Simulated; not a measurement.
# EuHg: a trial structure relaxed, part 2 of 4

The task: take a trial cell of EuHg to zero force and stress.

DFT PBE, scalar-relativistic, plane waves, PAW. Earlier steps stand in the parts before.

### Step 3. Coarse relaxation

input.yaml reads:

```yaml
crystal:
  lattice:
    - [0.0, 3.09676449, 3.09676449]
    - [3.09676449, 0.0, 3.09676449]
    - [3.09676449, 3.09676449, 0.0]
  atoms:
    - { symbol: Eu, position: [0.0, 0.0, 0.0], spin: 7.0 }
    - { symbol: Hg, position: [0.5, 0.5, 0.5] }
basis:
  ecutwfc: 420
kpoints:
  mp_grid: { grid: [6, 6, 6] }
hamiltonian:
  xc: pbe
scf:
  occupations: { method: gaussian, width: 0.1 }
  lower_state_search: "off"
output:
  forces: true
  stress: true
  eigenvalues: true
  populations: true
magnetization:
  spin_polarized: true
relax:
  adjacent_minimum: "off"
  f_tol: 0.04
  max_steps: 70
  cell: { stress_tol: 0.4 }
```

Run with:

```console
$ dft run input.yaml --threads 1 --pin off --max-ram 2048MiB --backend cpu --events-out ev --progress --plain --runs-dir out
```

What it wrote:

```text
Warning: RAYON_NUM_THREADS=1 ignored (pool sized by the plan → 1); use --threads N
Eu: projections on atomic orbitals take those of the free atom [Kr 4d10] 4f7 5s2 5p6 5d0 6s2, of charge +0.00 (hamiltonian.pseudopotentials.projection_atoms); the dataset's partial waves leave at most 1.0e-3 of an orbital's norm unspanned inside its sphere
Engine: dft, aarch64-unknown-linux-gnu
Pseudopotentials: kind: paw
Pseudopotential: Eu, paw, valence charge 17, recommended cutoff 420 eV (normal), Eu.paw
Pseudopotential: Hg, paw, valence charge 20, recommended cutoff 420 eV (normal), Hg.paw
Functional definition: PBE
  parameter kappa = 0.804
  parameter beta = 0.06672455060314922
  exchange = pbe_x(kappa = kappa, mu = beta*pi^2/3)
  correlation = pbe_c(beta = beta)
Crystal: 2 atoms, lattice volume = 59.396 Å³
Basis set: ecut = 420 eV, 1211 PW (Γ), exchange–correlation on 60×60×60 points (8 copies of the dense FFT grid, shifted against one another)
Bands: 27, of which v1, the nominal top of the filled ones, is band 19 counted from 1 (18 counted from 0)
Symmetry: 48 space group operations
Space group: Fm-3m (ITA 225), of the structure as read, at distance tolerance 3.9e-5 Å
Magnetic group: BNS 225.116 (UNI 1618), of the structure as read, at distance tolerance 3.9e-5 Å
k-points: 16 of 216
Non-local potential: Eu, projectors of the file, l = 0: 3, l = 1: 2, l = 2: 2, l = 3: 3
Non-local potential: Hg, projectors of the file, l = 0: 3, l = 1: 2, l = 2: 2, l = 3: 1
PAW form: soft (Blöchl's): semilocal exchange-correlation on the pseudo side does not see the compensation charge
PAW one-centre angular grid: Eu, 590 points (default); XC on 64 Gauss nodes
PAW one-centre angular grid: Hg, 590 points (default); XC on 64 Gauss nodes
Initial density: superposition of atomic densities (chi_scale 0.1, normalization cell)
Starting moments: Σ|m| = 7 μB on 1 of 2 sites
Initial wavefunctions: pseudopotential atomic-orbital guess
Functional: x = pbe(κ = 0.804, μ = 0.2195149727645171), c = pbe(β = 0.06672455060314922)
SCF iter   1: F=—  HF=-22579.295164 eV  |F-HF|=—  |Δ(HF+E_count)|=         —  Δρ=2.68e-1 (↑2.68e-1 ↓1.96e-1)  dr2=5.19e0  dr2_m=2.91e1  M=7.809 μB ∫|m|=7.838 μB  β_m=1.00  ethr=3.10e-3  ⟨swp⟩=5.4  Hψ=3235  notcnv=0
preconditioner: auto → Kerker (q_TF=auto, 2.521 Å⁻¹)  [metal: Δε(μ)=0.068 eV  Ē_g=9.752 eV  σ=0.100 eV  W_gap=0.37  n_scr=14 (ndim 8)  ℏωp=25.0 eV  f_vac=0.000  D(μ)=2.64/eV (n_scr^D=14)]
spin=Collinear: Kerker preconditioning applied to the charge; magnetization (m = ρ↑ − ρ↓) channel mixes plain (no charge-response kernel on spin).
SCF iter   2: F=—  HF=-22572.867681 eV  |F-HF|=—  |Δ(HF+E_count)|=    6.43e0  Δρ=4.55e-2 (↑4.55e-2 ↓2.37e-2)  dr2=1.16e0  dr2_m=5.46e-1  M=7.475 μB ∫|m|=7.501 μB  β_m=1.00  ethr=3.10e-3  ⟨swp⟩=3.0  Hψ=2208  notcnv=0  defer=42
SCF iter   3: F=—  HF=-22574.783519 eV  |F-HF|=—  |Δ(HF+E_count)|=    1.92e0  Δρ=7.12e-3 (↑7.12e-3 ↓5.75e-3)  dr2=1.40e-1  dr2_m=3.86e-3  M=7.378 μB ∫|m|=7.389 μB  β_m=0.30  ethr=3.10e-3  ⟨swp⟩=3.0  Hψ=1395  notcnv=0  defer=46
SCF iter   4: F=—  HF=-22577.835573 eV  |F-HF|=—  |Δ(HF+E_count)|=    3.05e0  Δρ=7.91e-3 (↑7.91e-3 ↓6.35e-3)  dr2=1.12e-1  dr2_m=5.51e-3  M=7.347 μB ∫|m|=7.357 μB  β_m=1.00  ethr=3.78e-4  ⟨swp⟩=2.2  Hψ=1811  notcnv=0  defer=41
SCF iter   5: F=—  HF=-22579.356274 eV  |F-HF|=—  |Δ(HF+E_count)|=    1.52e0  Δρ=1.30e-2 (↑1.30e-2 ↓4.00e-3)  dr2=4.25e-2  dr2_m=3.37e-2  M=7.267 μB ∫|m|=7.272 μB  β_m=0.30  ethr=3.02e-4  ⟨swp⟩=2.7  Hψ=1635  notcnv=0  defer=41
SCF iter   6: F=—  HF=-22579.974732 eV  |F-HF|=—  |Δ(HF+E_count)|=   6.18e-1  Δρ=5.66e-3 (↑5.66e-3 ↓4.02e-3)  dr2=4.61e-2  dr2_m=2.26e-3  M=7.285 μB ∫|m|=7.292 μB  β_m=1.00  ethr=1.15e-4  ⟨swp⟩=2.2  Hψ=1651  notcnv=0  defer=41
SCF iter   7: F=—  HF=-22580.325736 eV  |F-HF|=—  |Δ(HF+E_count)|=   3.51e-1  Δρ=1.00e-2 (↑1.00e-2 ↓1.55e-3)  dr2=4.00e-2  dr2_m=1.76e-2  M=7.226 μB ∫|m|=7.231 μB  β_m=0.30  ethr=1.15e-4  ⟨swp⟩=2.5  Hψ=1576  notcnv=0  defer=37
SCF iter   8: F=—  HF=-22580.451270 eV  |F-HF|=—  |Δ(HF+E_count)|=   1.26e-1  Δρ=1.19e-3 (↑7.65e-4 ↓1.19e-3)  dr2=9.66e-5  dr2_m=4.83e-4  M=7.246 μB ∫|m|=7.251 μB  β_m=1.00  ethr=1.08e-4  ⟨swp⟩=2.0  Hψ=1427  notcnv=0  defer=37
SCF iter   9: F=—  HF=-22580.519114 eV  |F-HF|=—  |Δ(HF+E_count)|=   6.78e-2  Δρ=3.02e-3 (↑3.02e-3 ↓4.86e-4)  dr2=3.92e-3  dr2_m=1.61e-3  M=7.236 μB ∫|m|=7.242 μB  β_m=0.30  ethr=2.61e-7  ⟨swp⟩=3.0  Hψ=1810  notcnv=0  defer=37
SCF iter  10: F=—  HF=-22580.547799 eV  |F-HF|=—  |Δ(HF+E_count)|=   2.87e-2  Δρ=4.74e-4 (↑2.73e-4 ↓4.74e-4)  dr2=4.53e-5  dr2_m=6.20e-5  M=7.242 μB ∫|m|=7.248 μB  β_m=1.00  ethr=2.61e-7  ⟨swp⟩=2.5  Hψ=1365  notcnv=0  defer=37
SCF iter  11: F=—  HF=-22580.563526 eV  |F-HF|=—  |Δ(HF+E_count)|=   1.57e-2  Δρ=5.42e-4 (↑5.42e-4 ↓2.47e-4)  dr2=2.39e-4  dr2_m=2.29e-5  M=7.240 μB ∫|m|=7.246 μB  β_m=1.00  ethr=1.23e-7  ⟨swp⟩=3.0  Hψ=1441  notcnv=0  defer=37
SCF iter  12: F=—  HF=-22580.570606 eV  |F-HF|=—  |Δ(HF+E_count)|=   7.08e-3  Δρ=1.13e-3 (↑1.13e-3 ↓1.13e-4)  dr2=5.56e-4  dr2_m=2.07e-4  M=7.235 μB ∫|m|=7.241 μB  β_m=0.30  ethr=1.23e-7  ⟨swp⟩=2.0  Hψ=1470  notcnv=0  defer=37
SCF iter  13: F=—  HF=-22580.573964 eV  |F-HF|=—  |Δ(HF+E_count)|=   3.36e-3  Δρ=1.62e-4 (↑1.62e-4 ↓9.28e-5)  dr2=1.88e-5  dr2_m=4.81e-6  M=7.237 μB ∫|m|=7.243 μB  β_m=1.00  ethr=1.23e-7  ⟨swp⟩=2.0  Hψ=1291  notcnv=0  defer=37
SCF iter  14: F=—  HF=-22580.575779 eV  |F-HF|=—  |Δ(HF+E_count)|=   1.81e-3  Δρ=1.85e-4 (↑1.85e-4 ↓7.69e-5)  dr2=3.31e-5  dr2_m=2.58e-6  M=7.237 μB ∫|m|=7.242 μB  β_m=1.00  ethr=5.09e-8  ⟨swp⟩=2.0  Hψ=1288  notcnv=0  defer=37
SCF iter  15: F=—  HF=-22580.576900 eV  |F-HF|=—  |Δ(HF+E_count)|=   1.12e-3  Δρ=2.31e-3 (↑2.31e-3 ↓6.02e-5)  dr2=2.90e-3  dr2_m=7.10e-4  M=7.230 μB ∫|m|=7.236 μB  β_m=0.30  ethr=5.09e-8  ⟨swp⟩=2.5  Hψ=1568  notcnv=0  defer=37
SCF iter  16: F=—  HF=-22580.577037 eV  |F-HF|=—  |Δ(HF+E_count)|=   1.38e-4  Δρ=2.06e-4 (↑2.06e-4 ↓1.81e-4)  dr2=4.40e-7  dr2_m=2.03e-5  M=7.236 μB ∫|m|=7.242 μB  β_m=1.00  ethr=5.09e-8  ⟨swp⟩=2.1  Hψ=1340  notcnv=0  defer=37
SCF iter  17: F=—  HF=-22580.577215 eV  |F-HF|=—  |Δ(HF+E_count)|=   1.78e-4  Δρ=5.93e-5 (↑5.93e-5 ↓1.56e-5)  dr2=2.66e-6  dr2_m=3.15e-7  M=7.235 μB ∫|m|=7.241 μB  β_m=0.30  ethr=1.19e-9  ⟨swp⟩=2.2  Hψ=1306  notcnv=0  defer=37
Mixer restart at iter 17: flushing history
spin-set hold released at iteration 17 (site moments' squared step at or under half its running peak, from the soft ceiling on): the magnetisation degrees of freedom join the quasi-Newton model from the next iteration; the mixer history was flushed
SCF iter  18: F=—  HF=-22580.577369 eV  |F-HF|=—  |Δ(HF+E_count)|=   1.54e-4  Δρ=6.14e-5 (↑6.14e-5 ↓2.66e-5)  dr2=7.47e-7  dr2_m=1.03e-6  M=7.235 μB ∫|m|=7.241 μB  β_m=0.56  ethr=1.19e-9  ⟨swp⟩=2.5  Hψ=1344  notcnv=0  defer=37
SCF iter  19: F=—  HF=-22580.577538 eV  |F-HF|=—  |Δ(HF+E_count)|=   1.69e-4  Δρ=4.77e-4 (↑4.77e-4 ↓3.01e-5)  dr2=1.29e-4  dr2_m=2.82e-5  M=7.236 μB ∫|m|=7.242 μB  β_m=0.39  ethr=1.19e-9  ⟨swp⟩=3.0  Hψ=1747  notcnv=0  defer=37
SCF iter  20: F=—  HF=-22580.577526 eV  |F-HF|=—  |Δ(HF+E_count)|=   1.16e-5  Δρ=7.07e-5 (↑7.07e-5 ↓2.77e-5)  dr2=1.11e-6  dr2_m=1.29e-6  M=7.234 μB ∫|m|=7.240 μB  β_m=0.70  ethr=1.19e-9  ⟨swp⟩=2.7  Hψ=1445  notcnv=0  defer=37
SCF iter  21: F=—  HF=-22580.577529 eV  |F-HF|=—  |Δ(HF+E_count)|=   2.48e-6  Δρ=6.50e-5 (↑6.50e-5 ↓9.41e-6)  dr2=1.76e-6  dr2_m=7.34e-7  M=7.234 μB ∫|m|=7.240 μB  β_m=0.70  ethr=1.19e-9  ⟨swp⟩=1.3  Hψ=1008  notcnv=0  defer=37
SCF iter  22: F=-22580.577529 eV  HF=-22580.577529 eV  |F-HF|=2.40e-9  |Δ(HF+E_count)|=   1.52e-7  Δρ=1.78e-6 (↑1.78e-6 ↓1.26e-6)  dr2=4.16e-9  dr2_m=7.95e-10  M=7.234 μB ∫|m|=7.240 μB  ethr=2.70e-10  ⟨swp⟩=7.9  Hψ=3688  notcnv=0
SCF 1 converged in 22 iterations: F = -22580.577529 eV  dr2 = 4.16e-9
relax step   1: F+E_penalty+E_count = -22580.57752881 eV  Δ(F+E_penalty+E_count) = +0.000e0 eV  max|allowed force component| = 6.225e-29 eV/Å  Δτ_max = 0.0000 Å  P = +6.150 GPa  Ω = 59.396 Å³  (22 SCF iters, dr2 threshold 1.00e-7 eV, accepted)
Crystal: 2 atoms, lattice volume = 68.582 Å³
Basis set: ecut = 420 eV, 1363 PW (Γ), exchange–correlation on 60×60×60 points (8 copies of the dense FFT grid, shifted against one another)
Initial density: handed on by an earlier stage of this run
Starting moments: Σ|m| = 7 μB on 1 of 2 sites; this step starts from the density that it was given
Initial wavefunctions: those handed on with the density
iter 1 solved again at ethr=5.21e-4 eV; its pass at ethr=3.10e-3 eV (dr2=1.93e-1 eV) is discarded
SCF iter   1: F=—  HF=-22580.649247 eV  |F-HF|=—  |Δ(HF+E_count)|=         —  Δρ=2.62e-2 (↑2.62e-2 ↓1.82e-2)  dr2=1.98e-1  dr2_m=2.97e-1  M=7.129 μB ∫|m|=7.133 μB  β_m=0.30  ethr=5.21e-4  ⟨swp⟩=1.5  Hψ=5366  notcnv=0
preconditioner: auto → Kerker (q_TF=auto, 2.462 Å⁻¹)  [metal: Δε(μ)=0.086 eV  Ē_g=11.039 eV  σ=0.100 eV  W_gap=0.44  n_scr=14 (ndim 8)  ℏωp=23.3 eV  f_vac=0.000  D(μ)=2.00/eV (n_scr^D=14)]
spin=Collinear: Kerker preconditioning applied to the charge; magnetization (m = ρ↑ − ρ↓) channel mixes plain (no charge-response kernel on spin).
SCF iter   2: F=—  HF=-22580.689408 eV  |F-HF|=—  |Δ(HF+E_count)|=   4.02e-2  Δρ=1.34e-2 (↑9.92e-3 ↓1.34e-2)  dr2=6.35e-2  dr2_m=7.07e-2  M=7.168 μB ∫|m|=7.174 μB  β_m=0.37  ethr=5.21e-4  ⟨swp⟩=2.7  Hψ=1563  notcnv=0
SCF iter   3: F=—  HF=-22580.716697 eV  |F-HF|=—  |Δ(HF+E_count)|=   2.73e-2  Δρ=1.57e-2 (↑1.57e-2 ↓9.03e-3)  dr2=7.97e-2  dr2_m=9.23e-2  M=7.146 μB ∫|m|=7.151 μB  β_m=0.35  ethr=1.72e-4  ⟨swp⟩=2.5  Hψ=1803  notcnv=0  defer=6
SCF iter   4: F=—  HF=-22580.738190 eV  |F-HF|=—  |Δ(HF+E_count)|=   2.15e-2  Δρ=2.43e-3 (↑1.80e-3 ↓2.43e-3)  dr2=3.35e-3  dr2_m=1.87e-3  M=7.171 μB ∫|m|=7.178 μB  β_m=0.71  ethr=1.72e-4  ⟨swp⟩=2.0  Hψ=1635  notcnv=0  defer=22
SCF iter   5: F=—  HF=-22580.740375 eV  |F-HF|=—  |Δ(HF+E_count)|=   2.19e-3  Δρ=1.16e-3 (↑1.16e-3 ↓2.35e-4)  dr2=1.05e-3  dr2_m=1.65e-4  M=7.173 μB ∫|m|=7.180 μB  β_m=0.70  ethr=9.06e-6  ⟨swp⟩=2.0  Hψ=1531  notcnv=0  defer=25
SCF iter   6: F=—  HF=-22580.740200 eV  |F-HF|=—  |Δ(HF+E_count)|=   1.75e-4  Δρ=2.28e-4 (↑2.28e-4 ↓1.13e-4)  dr2=7.54e-5  dr2_m=6.70e-6  M=7.172 μB ∫|m|=7.178 μB  β_m=0.85  ethr=2.85e-6  ⟨swp⟩=2.2  Hψ=1218  notcnv=0  defer=25
SCF iter   7: F=—  HF=-22580.740223 eV  |F-HF|=—  |Δ(HF+E_count)|=   2.28e-5  Δρ=2.64e-4 (↑2.64e-4 ↓3.54e-5)  dr2=6.15e-5  dr2_m=9.99e-6  M=7.172 μB ∫|m|=7.179 μB  β_m=0.81  ethr=2.04e-7  ⟨swp⟩=2.2  Hψ=1276  notcnv=0  defer=26
SCF iter   8: F=—  HF=-22580.740216 eV  |F-HF|=—  |Δ(HF+E_count)|=   7.32e-6  Δρ=1.34e-5 (↑1.08e-5 ↓1.34e-5)  dr2=6.48e-7  dr2_m=3.07e-8  M=7.173 μB ∫|m|=7.179 μB  β_m=0.90  ethr=1.66e-7  ⟨swp⟩=1.6  Hψ=990  notcnv=0  defer=26
SCF iter   9: F=—  HF=-22580.740216 eV  |F-HF|=—  |Δ(HF+E_count)|=   6.67e-7  Δρ=4.04e-5 (↑4.04e-5 ↓5.80e-6)  dr2=1.28e-6  dr2_m=2.25e-7  M=7.173 μB ∫|m|=7.179 μB  β_m=0.90  ethr=5.41e-10  ⟨swp⟩=10.8  Hψ=4603  notcnv=0
SCF iter  10: F=-22580.740216 eV  HF=-22580.740216 eV  |F-HF|=1.99e-8  |Δ(HF+E_count)|=   1.65e-7  Δρ=4.83e-6 (↑4.83e-6 ↓1.36e-6)  dr2=2.25e-8  dr2_m=2.94e-9  M=7.173 μB ∫|m|=7.179 μB  ethr=5.41e-10  ⟨swp⟩=4.3  Hψ=3575  notcnv=0
SCF 2 converged in 10 iterations: F = -22580.740216 eV  dr2 = 2.25e-8
relax step   2: F+E_penalty+E_count = -22580.74021617 eV  Δ(F+E_penalty+E_count) = -1.627e-1 eV  max|allowed force component| = 3.629e-29 eV/Å  Δτ_max = 0.0000 Å  P = +0.369 GPa  Ω = 68.582 Å³  energy of the carried Pulay correction = -3.490e-3 eV  (10 SCF iters, dr2 threshold 2.00e-7 eV, accepted)
Basis set: ecut = 420 eV, 1363 PW (Γ), exchange–correlation on 64×64×64 points (8 copies of the dense FFT grid, shifted against one another)
Initial wavefunctions: pseudopotential atomic-orbital guess (no wavefunctions were taken with the density)
iter 1 solved again at ethr=1.62e-7 eV; its pass at ethr=3.10e-3 eV (dr2=6.00e-5 eV) is discarded
SCF iter   1: F=—  HF=-22580.742664 eV  |F-HF|=—  |Δ(HF+E_count)|=         —  Δρ=1.97e-4 (↑1.97e-4 ↓1.97e-4)  dr2=8.95e-6  dr2_m=2.79e-6  M=7.173 μB ∫|m|=7.180 μB  β_m=0.30  ethr=1.62e-7  ⟨swp⟩=3.3  Hψ=5941  notcnv=0
preconditioner: auto → Kerker (q_TF=auto, 2.462 Å⁻¹)  [metal: Δε(μ)=0.063 eV  Ē_g=10.889 eV  σ=0.100 eV  W_gap=0.34  n_scr=14 (ndim 8)  ℏωp=23.3 eV  f_vac=0.000  D(μ)=1.26/eV (n_scr^D=8)]
spin=Collinear: Kerker preconditioning applied to the charge; magnetization (m = ρ↑ − ρ↓) channel mixes plain (no charge-response kernel on spin).
SCF iter   2: F=—  HF=-22580.743055 eV  |F-HF|=—  |Δ(HF+E_count)|=   3.91e-4  Δρ=2.53e-4 (↑2.53e-4 ↓1.39e-4)  dr2=3.24e-5  dr2_m=9.04e-6  M=7.173 μB ∫|m|=7.180 μB  β_m=0.61  ethr=2.42e-8  ⟨swp⟩=2.0  Hψ=1166  notcnv=0
SCF iter   3: F=—  HF=-22580.743384 eV  |F-HF|=—  |Δ(HF+E_count)|=   3.29e-4  Δρ=8.71e-5 (↑8.71e-5 ↓5.73e-5)  dr2=2.14e-6  dr2_m=9.33e-7  M=7.172 μB ∫|m|=7.179 μB  β_m=0.61  ethr=2.42e-8  ⟨swp⟩=2.0  Hψ=1301  notcnv=0
SCF iter   4: F=—  HF=-22580.743437 eV  |F-HF|=—  |Δ(HF+E_count)|=   5.31e-5  Δρ=3.31e-5 (↑3.31e-5 ↓1.13e-5)  dr2=2.29e-7  dr2_m=2.69e-7  M=7.172 μB ∫|m|=7.179 μB  β_m=0.80  ethr=5.78e-9  ⟨swp⟩=2.0  Hψ=1325  notcnv=0
SCF iter   5: F=—  HF=-22580.743437 eV  |F-HF|=—  |Δ(HF+E_count)|=   4.81e-7  Δρ=9.63e-6 (↑9.63e-6 ↓3.71e-6)  dr2=3.97e-8  dr2_m=1.27e-8  M=7.172 μB ∫|m|=7.179 μB  β_m=0.90  ethr=6.20e-10  ⟨swp⟩=2.0  Hψ=1215  notcnv=0
SCF iter   6: F=—  HF=-22580.743433 eV  |F-HF|=—  |Δ(HF+E_count)|=   4.00e-6  Δρ=2.67e-6 (↑2.67e-6 ↓6.07e-7)  dr2=4.40e-9  dr2_m=1.30e-9  M=7.172 μB ∫|m|=7.179 μB  β_m=0.92  ethr=1.07e-10  ⟨swp⟩=2.0  Hψ=1313  notcnv=0
SCF iter   7: F=-22580.743433 eV  HF=-22580.743434 eV  |F-HF|=5.86e-10  |Δ(HF+E_count)|=   1.83e-9  Δρ=9.90e-7 (↑9.90e-7 ↓1.37e-7)  dr2=7.03e-10  dr2_m=1.62e-10  M=7.172 μB ∫|m|=7.179 μB  ethr=3.46e-12  ⟨swp⟩=4.2  Hψ=2557  notcnv=0
SCF 3 converged in 7 iterations: F = -22580.743433 eV  dr2 = 7.03e-10
relax step   3: F+E_penalty+E_count = -22580.74343350 eV  Δ(F+E_penalty+E_count) = -3.217e-3 eV  max|allowed force component| = 2.577e-29 eV/Å  Δτ_max = 0.0000 Å  P = +0.361 GPa  Ω = 68.582 Å³  stress off target by 3.61e-1 GPa  SCF on the basis re-selected at this cell (its energy is not comparable with the rows above)  (7 SCF iters)
basis re-selected at this cell: Δ(F+E_penalty+E_count) = -3.217e-3 eV, ΔP = -0.009 GPa vs the last step (what re-selecting the basis moved, of the pressure what is left beyond the Pulay correction that the steps carried, after the strain that the cell walked since its last selection, with what the two solves' SCF thresholds leave and, on support functions, any second-order correction that the steps lacked; it is no measure of the basis error at this ecutwfc). The dense FFT grid was sized anew with the basis: this SCF ran on 32×32×32 points, the steps before it on 30×30×30, so part of this shift can come from that change (see relax.cell in the input reference). This SCF's stress stands 3.61e-1 GPa from its target on what of the cell is left free (relax.cell.stress_tol is 4.00e-1 GPa) and its largest allowed force component is 2.58e-29 eV/Å (relax.f_tol is 4.00e-2 eV/Å): within both
SCF converged after 7 iterations
Magnetization: 7.1724 μB (22.0862 up, 14.9138 down)
Absolute magnetization: 7.1809 μB (∫|ρ↑−ρ↓|, with the PAW one-centre terms)
Spin contamination: 0.0068 ħ² per cell (⟨S²⟩ above its minimum at these occupations)
Per-site moments (μB) at R_I (Å): [(6.8483694229221745, 1.3401417857321778), (0.042617317978575806, 1.3401417857321778)]
Free energy (F): -22580.743433 eV
Harris-Foulkes:  -22580.743434 eV  (|F-HF|=5.86e-10)
Internal energy: -22580.737160 eV  (E = F + TS)
E sigma→0 (E₀):  -22580.740297 eV
Entropy (-TS):   -0.006273 eV (-3.137 meV/atom)
Fermi energy:    10.686012 eV
--- Per-component energies (eV) ---
  E_band       = -504.748778
  E_kinetic    = 955.060291
  E_local      = -5183.016961  (includes V_loc(G=0)·N_el)
  E_nonlocal   = 544.986182
  E_hartree    = 2154.302281
  E_xc         = -397.980341
  E_vxc        = -465.499681  (∫ρ·V_xc dr)
  E_paw        = -16332.651196  (= ΣΔE_a)
  E_vpaw       = -664.882627  (= ΣTr[D̂ρ^β])
  E_aug_tail   = 0.000919  (compensation charges beyond the density's cutoff)
  E_ewald      = -4321.438335
  E_smearing   = -0.006273  (= −TS)
  E_closure    = -0.000000  (closes the sum)
  Σ components = -22580.743433   (vs F -22580.743433, Δ=0.00e0)
--- Forces (eV/Å), atoms counted from 1 ---
  atom   1  Eu    -0.00000000     0.00000000    -0.00000000
  atom   2  Hg     0.00000000     0.00000000    -0.00000000
  max |Σ_I F_I| component: 4.94e-29 eV/Å
--- Stress (GPa, compression-positive) ---
        0.360617      -0.000000      -0.000000
       -0.000000       0.360617      -0.000000
       -0.000000      -0.000000       0.360617
  P = ⅓ Tr σ = 0.3606 GPa (3.606 kbar)
--- Band table (eV; the first three rows and the last of 32) ---
  k-point 0 ↑: bands = ["-104.9133", "-53.3306", "-53.3306", "-53.3306", "-30.9201", "-9.6618", "-9.6618", "-9.6618", "3.0456", "3.0456", "3.1884", "3.1884", "3.1884", "3.9039", "10.1989", "10.1989", "10.1989", "10.2340", "10.3289", "10.3289", "10.3289", "12.7354", "12.7354", "12.7354", "13.9355", "13.9355", "15.2447"]
  k-point 1 ↑: bands = ["-104.9133", "-53.3306", "-53.3306", "-53.3306", "-30.9192", "-9.6882", "-9.6674", "-9.6674", "3.0919", "3.0919", "3.1983", "3.2182", "3.2182", "4.2586", "10.1450", "10.2112", "10.2112", "10.2451", "10.3181", "10.3181", "10.3297", "11.7062", "12.3955", "12.3955", "13.2939", "13.2939", "14.1896"]
  k-point 2 ↑: bands = ["-104.9133", "-53.3306", "-53.3306", "-53.3306", "-30.9175", "-9.7401", "-9.6786", "-9.6786", "3.1823", "3.1823", "3.2185", "3.2853", "3.2853", "5.2220", "9.3534", "10.2572", "10.2572", "10.2664", "10.3004", "10.3004", "10.3313", "10.4271", "11.3551", "11.3551", "13.6647", "13.6647", "14.0051"]
  k-point 15 ↓: bands = ["-104.9119", "-53.3306", "-53.3306", "-53.3306", "-27.8120", "-7.4326", "-7.3967", "-7.3924", "3.1129", "3.1897", "3.2203", "3.3304", "3.3912", "6.0216", "10.4954", "11.1356", "11.3696", "13.9788", "14.7413", "14.9162", "14.9261", "14.9640", "15.0333", "15.0651", "15.3796", "15.6119", "15.7081"]
--- Relaxed structure (2 steps of the walk, 2 accepted, 1 SCFs on fresh bases) ---
  F+E_penalty+E_count = -22580.74343350 eV   max|allowed force component| = 2.577e-29 eV/Å   (the final SCF, on the basis selected at the relaxed cell)
  cell:  # Å, volume = 68.5820 Å³
    - [1.2735612587367329e-33, 3.248828571471946, 3.248828571471946]
    - [3.248828571471946, 7.13070335118218e-34, 3.248828571471946]
    - [3.248828571471946, 3.248828571471946, 5.604909236185149e-34]
  atoms:
    - { symbol: Eu, position: [-3.627848155239882e-35, 5.312206227315542e-35, 4.27567818296129e-35] }
    - { symbol: Hg, position: [0.5, 0.5, 0.5] }
--- Löwdin populations: 2 sites ---
  site symbol       q [e]    m [muB]
     0     Eu     17.4999     7.1273
     1     Hg     19.1611    -0.0111
  spilling = 0.009163 (of n_electrons = 37.000000)
```

Run time: 15 s. Hardware: 1 thread of Arm Neoverse V1, shared host; peak memory 0.36 GiB.

Relaxation path:

| step | energy from step 1 (eV/cell) | largest force component (eV/Å) | pressure (GPa) | volume (Å³) |
| --- | --- | --- | --- | --- |
| 1 | 0.0000 | 0.0000 | 6.15 | 59.40 |
| 2 | -0.1627 | 0.0000 | 0.37 | 68.58 |
| 3 | -0.1659 | 0.0000 | 0.36 | 68.58 |

Step 1 is the start. Step 3 repeats the geometry before it on a plane-wave basis chosen anew for that cell, so its energy need not be comparable with the rows above.

Lengths and angles in the start's conventional setting:

|  | before | after | change |
| --- | --- | --- | --- |
| a (Å) | 6.194 | 6.498 | +4.9 % |
| b (Å) | 6.194 | 6.498 | +4.9 % |
| c (Å) | 6.194 | 6.498 | +4.9 % |
| volume (Å³/atom) | 29.70 | 34.29 | +15.5 % |
| shortest distance (Å) | 3.097 | 3.249 | +4.9 % |
| space group (0.01 Å) | Fm-3m | Fm-3m | same |

Forces and stress were held to the start's 48 operations: a distortion of lower symmetry was not tested.

Per atom:

```
atom  moment in the atom's sphere (μB)  Löwdin electrons
 Eu1                              6.85             17.50
 Hg2                              0.04             19.16
```

The Löwdin counts miss 0.34 of the 37 electrons, which the atomic orbitals do not span, so they are no charges.

(Part 2 of 4 ends here.)
